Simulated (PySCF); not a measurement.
# C₄H₉NSe₂, a complex of two parts: NMR shifts and interaction energy, part 2 of 4

PySCF 2.14.0. Atoms count from 0, parts from 1. The steps go on from the part before.

### 5 Interaction energy: PBE0-D3(BJ)/def2-SVP, 400 fs

What the job is given:

```
{"job": {"kind": "inter", "xc": "PBE0", "basis": "def2-SVP", "disp": "d3bj"}, "charge": 0, "multiplicity": 1, "parts": [{"atoms": "0-2", "charge": 0, "multiplicity": 1}, {"atoms": "3-15", "charge": 0, "multiplicity": 1}]}
Se     0.571508     5.308375     1.532146
C      0.318783     3.743628     0.999649
Se     0.198951     2.127958     0.500726
C     -1.220080    -0.626390    -0.647613
N      0.173591    -0.522249    -0.173912
C      0.435878    -1.199603     1.062900
C      1.087768    -1.048512    -1.177429
H     -1.843393    -0.202129     0.094594
H     -1.467168    -1.681729    -0.908266
H     -1.284476    -0.061915    -1.567882
H      1.498618    -1.140093     1.351300
H      0.115098    -2.235644     1.054316
H     -0.133398    -0.733689     1.895241
H      2.091030    -0.825023    -0.841320
H      0.948506    -0.534102    -2.137644
H      0.950604    -2.112847    -1.372183
```

With the program's defaults for keys left out, this is: PBE0-D3(BJ)/def2-SVP interaction energy, counterpoise and uncorrected, gas phase.

Log:

```text
part 1, own basis, geometry of the cluster
coarse grid: 19848 points
cycle   1  E = -4839.9559572679  dE = -1.384e+00  |g| = 1.999e-01  |ddm| = 2.477e+00
cycle   2  E = -4839.9241647873  dE =  3.179e-02  |g| = 3.862e-01  |ddm| = 4.655e-01
cycle   3  E = -4839.9640602723  dE = -3.990e-02  |g| = 7.221e-02  |ddm| = 3.660e-01
cycle   4  E = -4839.9650562568  dE = -9.960e-04  |g| = 1.238e-02  |ddm| = 6.616e-02
cycle   5  E = -4839.9650490279  dE =  7.229e-06  |g| = 1.216e-02  |ddm| = 3.211e-02
cycle   6  E = -4839.9651033327  dE = -5.430e-05  |g| = 1.376e-03  |ddm| = 1.826e-02
cycle   7  E = -4839.9651038528  dE = -5.201e-07  |g| = 8.776e-05  |ddm| = 1.982e-03
final grid: 37360 points
cycle   8  E = -4839.9650807530  dE =  2.334e-09  |g| = 1.469e-04  |ddm| = 2.834e-04
cycle   9  E = -4839.9650807189  dE =  3.415e-08  |g| = 3.657e-04  |ddm| = 5.312e-04
cycle  10  E = -4839.9650807598  dE = -4.092e-08  |g| = 1.106e-05  |ddm| = 3.742e-04
cycle  11  E = -4839.9650807598  dE = -9.095e-12  |g| = 6.346e-06  |ddm| = 1.917e-05
converged SCF energy = -4839.9650807598

part 2, own basis, geometry of the cluster
coarse grid: 9904 points
cycle   1  E = -174.0773467820  dE =  1.808e-01  |g| = 2.777e-01  |ddm| = 3.299e+00
cycle   2  E = -174.0774100870  dE = -6.331e-05  |g| = 2.931e-01  |ddm| = 7.534e-01
cycle   3  E = -174.1000388847  dE = -2.263e-02  |g| = 4.524e-02  |ddm| = 3.978e-01
cycle   4  E = -174.1003785398  dE = -3.397e-04  |g| = 1.958e-02  |ddm| = 5.101e-02
cycle   5  E = -174.1004559237  dE = -7.738e-05  |g| = 3.760e-03  |ddm| = 1.769e-02
cycle   6  E = -174.1004589635  dE = -3.040e-06  |g| = 4.916e-04  |ddm| = 4.392e-03
final grid: 92968 points
cycle   7  E = -174.1228415801  dE = -2.253e-05  |g| = 7.477e-03  |ddm| = 2.423e-02
cycle   8  E = -174.1228386907  dE =  2.889e-06  |g| = 8.198e-03  |ddm| = 1.661e-02
cycle   9  E = -174.1228564568  dE = -1.777e-05  |g| = 5.946e-04  |ddm| = 9.157e-03
cycle  10  E = -174.1228565286  dE = -7.180e-08  |g| = 1.283e-04  |ddm| = 6.124e-04
cycle  11  E = -174.1228565320  dE = -3.393e-09  |g| = 1.666e-05  |ddm| = 1.216e-04
cycle  12  E = -174.1228565320  dE = -6.554e-11  |g| = 5.584e-06  |ddm| = 3.545e-05
converged SCF energy = -174.1228565320

part 1, own basis, relaxed alone: E = -4839.9656630112 (as before)

part 2, own basis, relaxed alone: E = -174.1287199173 (as before)

cluster
final grid: 130320 points
cycle   1  E = -5014.0897509436  dE = -8.829e-03  |g| = 7.004e-02  |ddm| = 6.526e-01
cycle   2  E = -5014.0819276674  dE =  7.823e-03  |g| = 1.644e-01  |ddm| = 3.232e-01
cycle   3  E = -5014.0915098173  dE = -9.582e-03  |g| = 1.165e-02  |ddm| = 2.400e-01
cycle   4  E = -5014.0915401555  dE = -3.034e-05  |g| = 5.380e-03  |ddm| = 2.167e-02
cycle   5  E = -5014.0915462122  dE = -6.057e-06  |g| = 2.439e-03  |ddm| = 8.080e-03
cycle   6  E = -5014.0915476382  dE = -1.426e-06  |g| = 1.268e-03  |ddm| = 3.767e-03
cycle   7  E = -5014.0915480716  dE = -4.334e-07  |g| = 1.705e-04  |ddm| = 1.259e-03
cycle   8  E = -5014.0915480782  dE = -6.508e-09  |g| = 4.786e-05  |ddm| = 1.844e-04
cycle   9  E = -5014.0915480788  dE = -6.676e-10  |g| = 1.041e-05  |ddm| = 5.816e-05
converged SCF energy = -5014.0915480788

part 1 in the basis of the cluster
final grid: 130320 points
cycle   1  E = -4839.9657989529  dE = -7.188e-04  |g| = 2.372e-03  |ddm| = 1.617e-01
cycle   2  E = -4839.9658011035  dE = -2.151e-06  |g| = 2.355e-03  |ddm| = 1.211e-02
cycle   3  E = -4839.9658019507  dE = -8.472e-07  |g| = 1.804e-03  |ddm| = 4.829e-03
cycle   4  E = -4839.9658029822  dE = -1.031e-06  |g| = 3.397e-04  |ddm| = 2.271e-03
cycle   5  E = -4839.9658029939  dE = -1.169e-08  |g| = 7.792e-05  |ddm| = 3.797e-04
cycle   6  E = -4839.9658029960  dE = -2.083e-09  |g| = 2.932e-05  |ddm| = 1.357e-04
cycle   7  E = -4839.9658029962  dE = -2.528e-10  |g| = 2.227e-06  |ddm| = 3.315e-05
converged SCF energy = -4839.9658029962

part 2 in the basis of the cluster
final grid: 130320 points
cycle   1  E = -174.1251739545  dE = -2.319e-03  |g| = 1.061e-02  |ddm| = 1.973e-01
cycle   2  E = -174.1252063817  dE = -3.243e-05  |g| = 1.084e-02  |ddm| = 3.080e-02
cycle   3  E = -174.1252320347  dE = -2.565e-05  |g| = 2.649e-03  |ddm| = 1.279e-02
cycle   4  E = -174.1252337613  dE = -1.727e-06  |g| = 5.463e-04  |ddm| = 3.686e-03
cycle   5  E = -174.1252338370  dE = -7.576e-08  |g| = 8.581e-05  |ddm| = 6.949e-04
cycle   6  E = -174.1252338390  dE = -1.938e-09  |g| = 2.084e-05  |ddm| = 1.311e-04
cycle   7  E = -174.1252338391  dE = -1.291e-10  |g| = 2.770e-06  |ddm| = 3.414e-05
converged SCF energy = -174.1252338391

Interaction energy (kcal/mol)
  counterpoise       -2.726
  uncorrected        -4.673
  dispersion part    -2.406
  deformation         4.050
  binding             1.324

Decomposition of the uncorrected value (kcal/mol)
  electrostatic     -10.515
  Pauli              14.916
  orbital            -6.668
  dispersion         -2.406

Charge of each part in the cluster: -0.045 0.045
```

It took 27 s on 1 thread of AMD EPYC 9R45, shared host; peak memory 0.7 GiB.

Counterpoise interaction energy: -2.73 kcal/mol.

### 6 Nuclear shieldings: 550 fs

What the job is given:

```
{"job": {"kind": "nmr", "xc": "PBE0", "basis": "pcSseg-1", "pop": false}, "charge": 0, "multiplicity": 1, "parts": [{"atoms": "0-2", "charge": 0, "multiplicity": 1}, {"atoms": "3-15", "charge": 0, "multiplicity": 1}]}
Se     0.397662     5.388089     1.463416
C      0.441851     3.789829     0.910264
Se     0.361950     2.176629     0.359375
C     -1.281678    -0.656101    -0.430794
N      0.116193    -0.402438    -0.186956
C      0.652260    -1.166420     0.918395
C      0.885080    -0.682171    -1.379765
H     -1.945508    -0.336255     0.412186
H     -1.473456    -1.733630    -0.598624
H     -1.588721    -0.110405    -1.307882
H      1.659668    -0.824907     1.179248
H      0.726096    -2.256229     0.740087
H     -0.043366    -1.026425     1.750207
H      1.967955    -0.554746    -1.189290
H      0.621781     0.073089    -2.130382
H      0.693893    -1.680267    -1.767712
```

Level: GIAO PBE0/pcSseg-1 NMR shielding, non-relativistic, gas phase.

Log:

```text
coarse grid: 62752 points
cycle   1  E = -5014.2515177883  dE = -1.364e+00  |g| = 9.585e-01  |ddm| = 3.821e+00
cycle   2  E = -5014.2203723247  dE =  3.115e-02  |g| = 6.754e-01  |ddm| = 8.704e-01
cycle   3  E = -5014.2377721448  dE = -1.740e-02  |g| = 4.402e-01  |ddm| = 1.007e+00
cycle   4  E = -5014.2942446203  dE = -5.647e-02  |g| = 1.123e-01  |ddm| = 5.705e-01
cycle   5  E = -5014.2967153054  dE = -2.471e-03  |g| = 1.802e-02  |ddm| = 9.703e-02
cycle   6  E = -5014.2967788262  dE = -6.352e-05  |g| = 8.081e-03  |ddm| = 2.426e-02
cycle   7  E = -5014.2967910715  dE = -1.225e-05  |g| = 3.490e-03  |ddm| = 9.060e-03
cycle   8  E = -5014.2967942482  dE = -3.177e-06  |g| = 1.358e-03  |ddm| = 5.474e-03
final grid: 130320 points
cycle   9  E = -5014.2967880095  dE =  2.833e-06  |g| = 3.219e-03  |ddm| = 5.738e-03
cycle  10  E = -5014.2967689788  dE =  1.903e-05  |g| = 8.139e-03  |ddm| = 1.439e-02
cycle  11  E = -5014.2967914194  dE = -2.244e-05  |g| = 4.655e-04  |ddm| = 1.054e-02
cycle  12  E = -5014.2967914625  dE = -4.302e-08  |g| = 7.692e-05  |ddm| = 4.559e-04
cycle  13  E = -5014.2967914641  dE = -1.612e-09  |g| = 2.089e-05  |ddm| = 8.696e-05
cycle  14  E = -5014.2967914642  dE = -1.055e-10  |g| = 4.480e-06  |ddm| = 1.882e-05
converged SCF energy = -5014.2967914642

GIAO shielding tensors (ppm)
atom      isotropic    diamagn.    paramagn.     s11        s22        s33       span
  0 Se    1503.135    2997.614   -1494.479    757.166    775.649   2976.589   2219.422
  1 C      -76.855     273.901    -350.756   -264.042   -261.817    295.294    559.336
  2 Se    1463.932    2997.917   -1533.985    680.364    683.705   3027.728   2347.364
  3 C      140.063     247.006    -106.942    113.171    122.953    184.064     70.893
  4 N      226.974     320.563     -93.589    207.739    234.009    239.175     31.436
  5 C      139.524     247.155    -107.632    113.043    120.742    184.786     71.743
  6 C      139.319     247.641    -108.322    115.971    117.275    184.711     68.740
  7 H       28.777      29.780      -1.003     24.102     27.612     34.618     10.516
  8 H       29.886      29.801       0.085     26.176     27.100     36.382     10.206
  9 H       29.876      31.039      -1.163     25.929     27.806     35.892      9.963
 10 H       29.300      30.430      -1.130     24.333     28.442     35.126     10.794
 11 H       29.865      29.749       0.116     26.518     26.963     36.114      9.596
 12 H       29.546      30.630      -1.084     25.350     27.447     35.842     10.492
 13 H       29.351      29.972      -0.621     25.484     27.134     35.436      9.951
 14 H       29.408      30.453      -1.045     24.524     28.449     35.251     10.727
 15 H       30.246      30.021       0.225     26.818     27.342     36.576      9.758
```

It took 30 s on 1 thread of AMD EPYC 9R45, shared host; peak memory 1.1 GiB.

In short: δ C1 263.8, C6 47.6, C5 47.4, C3 46.9, H7 2.94, H10 2.42 ppm.

### 7 Counterpoise and decomposition: PBE0-D3(BJ)/def2-SVP, 550 fs

Same as in step 6 but for these lines:

```diff
@@ -1,2 +1,2 @@
-{"job": {"kind": "nmr", "xc": "PBE0", "basis": "pcSseg-1", "pop": false}, "charge": 0, "multiplicity": 1, "parts": [{"atoms": "0-2", "charge": 0, "multiplicity": 1}, {"atoms": "3-15", "charge": 0, "multiplicity": 1}]}
+{"job": {"kind": "inter", "xc": "PBE0", "basis": "def2-SVP", "disp": "d3bj"}, "charge": 0, "multiplicity": 1, "parts": [{"atoms": "0-2", "charge": 0, "multiplicity": 1}, {"atoms": "3-15", "charge": 0, "multiplicity": 1}]}
 Se     0.397662     5.388089     1.463416
```

With the program's defaults for keys left out, this is: PBE0-D3(BJ)/def2-SVP interaction energy, counterpoise and uncorrected, gas phase.

Log:

```text
part 1, own basis, geometry of the cluster
coarse grid: 19848 points
cycle   1  E = -4839.9539463529  dE = -1.424e+00  |g| = 2.175e-01  |ddm| = 2.454e+00
cycle   2  E = -4839.9089284619  dE =  4.502e-02  |g| = 4.538e-01  |ddm| = 5.276e-01
cycle   3  E = -4839.9645608071  dE = -5.563e-02  |g| = 6.754e-02  |ddm| = 4.070e-01
cycle   4  E = -4839.9653188069  dE = -7.580e-04  |g| = 1.136e-02  |ddm| = 5.632e-02
cycle   5  E = -4839.9653023357  dE =  1.647e-05  |g| = 1.183e-02  |ddm| = 2.920e-02
cycle   6  E = -4839.9653547357  dE = -5.240e-05  |g| = 1.445e-03  |ddm| = 1.813e-02
cycle   7  E = -4839.9653553368  dE = -6.011e-07  |g| = 9.873e-05  |ddm| = 2.090e-03
final grid: 37360 points
cycle   8  E = -4839.9653257435  dE =  3.289e-09  |g| = 1.711e-04  |ddm| = 3.306e-04
cycle   9  E = -4839.9653256962  dE =  4.732e-08  |g| = 4.306e-04  |ddm| = 6.072e-04
cycle  10  E = -4839.9653257526  dE = -5.639e-08  |g| = 1.679e-05  |ddm| = 4.274e-04
cycle  11  E = -4839.9653257526  dE = -4.366e-11  |g| = 5.591e-06  |ddm| = 1.989e-05
converged SCF energy = -4839.9653257526

part 2, own basis, geometry of the cluster
coarse grid: 9904 points
cycle   1  E = -174.0811677663  dE =  1.849e-01  |g| = 2.735e-01  |ddm| = 3.294e+00
cycle   2  E = -174.0803427403  dE =  8.250e-04  |g| = 2.948e-01  |ddm| = 7.485e-01
cycle   3  E = -174.1032099453  dE = -2.287e-02  |g| = 4.446e-02  |ddm| = 3.990e-01
cycle   4  E = -174.1035378934  dE = -3.279e-04  |g| = 1.892e-02  |ddm| = 4.896e-02
cycle   5  E = -174.1036097219  dE = -7.183e-05  |g| = 3.724e-03  |ddm| = 1.700e-02
cycle   6  E = -174.1036126892  dE = -2.967e-06  |g| = 4.783e-04  |ddm| = 4.325e-03
final grid: 92968 points
cycle   7  E = -174.1256330254  dE = -2.020e-05  |g| = 7.123e-03  |ddm| = 2.202e-02
cycle   8  E = -174.1256295851  dE =  3.440e-06  |g| = 8.028e-03  |ddm| = 1.642e-02
cycle   9  E = -174.1256466570  dE = -1.707e-05  |g| = 6.504e-04  |ddm| = 9.096e-03
cycle  10  E = -174.1256467425  dE = -8.548e-08  |g| = 1.269e-04  |ddm| = 6.399e-04
cycle  11  E = -174.1256467458  dE = -3.284e-09  |g| = 1.765e-05  |ddm| = 1.201e-04
cycle  12  E = -174.1256467459  dE = -7.878e-11  |g| = 4.121e-06  |ddm| = 3.412e-05
converged SCF energy = -174.1256467459

part 1, own basis, relaxed alone: E = -4839.9656630112 (as before)

part 2, own basis, relaxed alone: E = -174.1287199173 (as before)

cluster
final grid: 130320 points
cycle   1  E = -5014.0911718405  dE = -1.052e-02  |g| = 7.828e-02  |ddm| = 6.992e-01
cycle   2  E = -5014.0814911564  dE =  9.681e-03  |g| = 1.834e-01  |ddm| = 3.561e-01
cycle   3  E = -5014.0933027302  dE = -1.181e-02  |g| = 1.404e-02  |ddm| = 2.690e-01
cycle   4  E = -5014.0933479088  dE = -4.518e-05  |g| = 6.460e-03  |ddm| = 2.618e-02
cycle   5  E = -5014.0933571366  dE = -9.228e-06  |g| = 2.787e-03  |ddm| = 9.635e-03
cycle   6  E = -5014.0933588562  dE = -1.720e-06  |g| = 1.568e-03  |ddm| = 4.323e-03
cycle   7  E = -5014.0933595245  dE = -6.682e-07  |g| = 1.619e-04  |ddm| = 1.519e-03
cycle   8  E = -5014.0933595299  dE = -5.454e-09  |g| = 5.331e-05  |ddm| = 1.835e-04
cycle   9  E = -5014.0933595308  dE = -8.640e-10  |g| = 1.154e-05  |ddm| = 6.600e-05
converged SCF energy = -5014.0933595308

part 1 in the basis of the cluster
final grid: 130320 points
cycle   1  E = -4839.9661074850  dE = -7.827e-04  |g| = 2.436e-03  |ddm| = 1.684e-01
cycle   2  E = -4839.9661097050  dE = -2.220e-06  |g| = 2.441e-03  |ddm| = 1.228e-02
cycle   3  E = -4839.9661106016  dE = -8.966e-07  |g| = 1.902e-03  |ddm| = 5.139e-03
cycle   4  E = -4839.9661117664  dE = -1.165e-06  |g| = 3.412e-04  |ddm| = 2.403e-03
cycle   5  E = -4839.9661117780  dE = -1.161e-08  |g| = 6.946e-05  |ddm| = 3.660e-04
cycle   6  E = -4839.9661117796  dE = -1.601e-09  |g| = 3.214e-05  |ddm| = 1.265e-04
cycle   7  E = -4839.9661117798  dE = -2.874e-10  |g| = 2.423e-06  |ddm| = 3.511e-05
converged SCF energy = -4839.9661117798

part 2 in the basis of the cluster
final grid: 130320 points
cycle   1  E = -174.1280850239  dE = -2.440e-03  |g| = 1.063e-02  |ddm| = 1.971e-01
cycle   2  E = -174.1281189015  dE = -3.388e-05  |g| = 1.074e-02  |ddm| = 3.128e-02
cycle   3  E = -174.1281440995  dE = -2.520e-05  |g| = 2.655e-03  |ddm| = 1.277e-02
cycle   4  E = -174.1281458582  dE = -1.759e-06  |g| = 4.819e-04  |ddm| = 3.819e-03
cycle   5  E = -174.1281459179  dE = -5.966e-08  |g| = 8.320e-05  |ddm| = 6.554e-04
cycle   6  E = -174.1281459197  dE = -1.756e-09  |g| = 2.360e-05  |ddm| = 1.273e-04
cycle   7  E = -174.1281459198  dE = -1.609e-10  |g| = 2.334e-06  |ddm| = 3.501e-05
converged SCF energy = -174.1281459198

Interaction energy (kcal/mol)
  counterpoise       -1.941
  uncorrected        -4.004
  dispersion part    -2.504
  deformation         2.148
  binding             0.208

Decomposition of the uncorrected value (kcal/mol)
  electrostatic     -13.587
  Pauli              20.064
  orbital            -7.976
  dispersion         -2.504

Charge of each part in the cluster: -0.054 0.054
```

Run time: 26 s. Hardware: 1 thread of AMD EPYC 9R45, shared host; peak memory 0.7 GiB.

In short: -1.94 kcal/mol with counterpoise, basis-set superposition error 2.06.

### 8 Nuclear shieldings: 700 fs

What the job is given:

```
{"job": {"kind": "nmr", "xc": "PBE0", "basis": "pcSseg-1", "pop": false}, "charge": 0, "multiplicity": 1, "parts": [{"atoms": "0-2", "charge": 0, "multiplicity": 1}, {"atoms": "3-15", "charge": 0, "multiplicity": 1}]}
Se     0.467319     5.413595     1.383686
C      0.365092     3.857516     0.783333
Se     0.371575     2.234187     0.333849
C     -1.518390    -0.507057    -0.595536
N     -0.126289    -0.298578    -0.267495
C      0.326286    -1.122166     0.833895
C      0.753362    -0.549851    -1.430997
H     -2.168615    -0.119360     0.140447
H     -1.714622    -1.574951    -0.700744
H     -1.722502    -0.007580    -1.546061
H      1.352564    -0.819629     1.018302
H      0.297787    -2.170378     0.599246
H     -0.209562    -0.905314     1.774018
H      1.807552    -0.459118    -1.149816
H      0.520475     0.194825    -2.157630
H      0.614605    -1.553112    -1.840780
```

Method: GIAO PBE0/pcSseg-1 NMR shielding, non-relativistic, gas phase.

Log:

```text
coarse grid: 62752 points
cycle   1  E = -5014.2469165637  dE = -1.287e+00  |g| = 9.598e-01  |ddm| = 3.853e+00
cycle   2  E = -5014.2303142244  dE =  1.660e-02  |g| = 6.419e-01  |ddm| = 8.438e-01
cycle   3  E = -5014.2502432638  dE = -1.993e-02  |g| = 3.685e-01  |ddm| = 9.118e-01
cycle   4  E = -5014.2886619020  dE = -3.842e-02  |g| = 1.215e-01  |ddm| = 5.389e-01
cycle   5  E = -5014.2919786867  dE = -3.317e-03  |g| = 1.755e-02  |ddm| = 1.240e-01
cycle   6  E = -5014.2920401627  dE = -6.148e-05  |g| = 7.606e-03  |ddm| = 2.582e-02
cycle   7  E = -5014.2920526508  dE = -1.249e-05  |g| = 3.050e-03  |ddm| = 1.054e-02
cycle   8  E = -5014.2920549583  dE = -2.307e-06  |g| = 1.318e-03  |ddm| = 4.196e-03
final grid: 130320 points
cycle   9  E = -5014.2920169322  dE =  2.065e-06  |g| = 2.970e-03  |ddm| = 4.307e-03
cycle  10  E = -5014.2920044164  dE =  1.252e-05  |g| = 7.129e-03  |ddm| = 9.955e-03
cycle  11  E = -5014.2920194891  dE = -1.507e-05  |g| = 3.546e-04  |ddm| = 7.226e-03
cycle  12  E = -5014.2920195154  dE = -2.639e-08  |g| = 5.784e-05  |ddm| = 3.364e-04
cycle  13  E = -5014.2920195162  dE = -7.758e-10  |g| = 1.915e-05  |ddm| = 7.999e-05
converged SCF energy = -5014.2920195162

GIAO shielding tensors (ppm)
atom      isotropic    diamagn.    paramagn.     s11        s22        s33       span
  0 Se    1565.089    2997.700   -1432.610    847.474    884.264   2963.531   2116.057
  1 C      -68.180     273.987    -342.167   -251.692   -247.145    294.296    545.988
  2 Se    1528.275    2998.079   -1469.804    770.724    775.057   3039.045   2268.320
  3 C      144.626     246.290    -101.664    119.358    126.745    187.776     68.418
  4 N      223.946     321.230     -97.285    201.682    227.794    242.361     40.679
  5 C      141.483     248.075    -106.592    118.111    120.397    185.939     67.827
  6 C      137.508     248.208    -110.699    107.770    118.680    186.074     78.303
  7 H       30.140      31.221      -1.081     25.285     28.941     36.194     10.909
  8 H       30.348      29.984       0.364     26.438     27.643     36.963     10.525
  9 H       29.686      30.204      -0.517     25.840     27.235     35.984     10.144
 10 H       29.756      31.611      -1.855     25.355     28.559     35.353      9.998
 11 H       30.545      31.013      -0.468     26.854     27.772     37.008     10.155
 12 H       29.233      30.374      -1.141     24.890     27.333     35.475     10.586
 13 H       29.765      30.784      -1.019     25.760     28.132     35.404      9.644
 14 H       30.061      31.450      -1.389     25.367     28.923     35.894     10.527
 15 H       30.089      30.188      -0.099     26.643     27.444     36.180      9.536
```

Wall time 27 s (1 thread of AMD EPYC 9R45, shared host); peak memory 1.1 GiB.

In short: δ C1 255.1, C6 49.4, C5 45.4, C3 42.3, H12 2.48, H9 2.03 ppm.

[end of part 2 of 4]
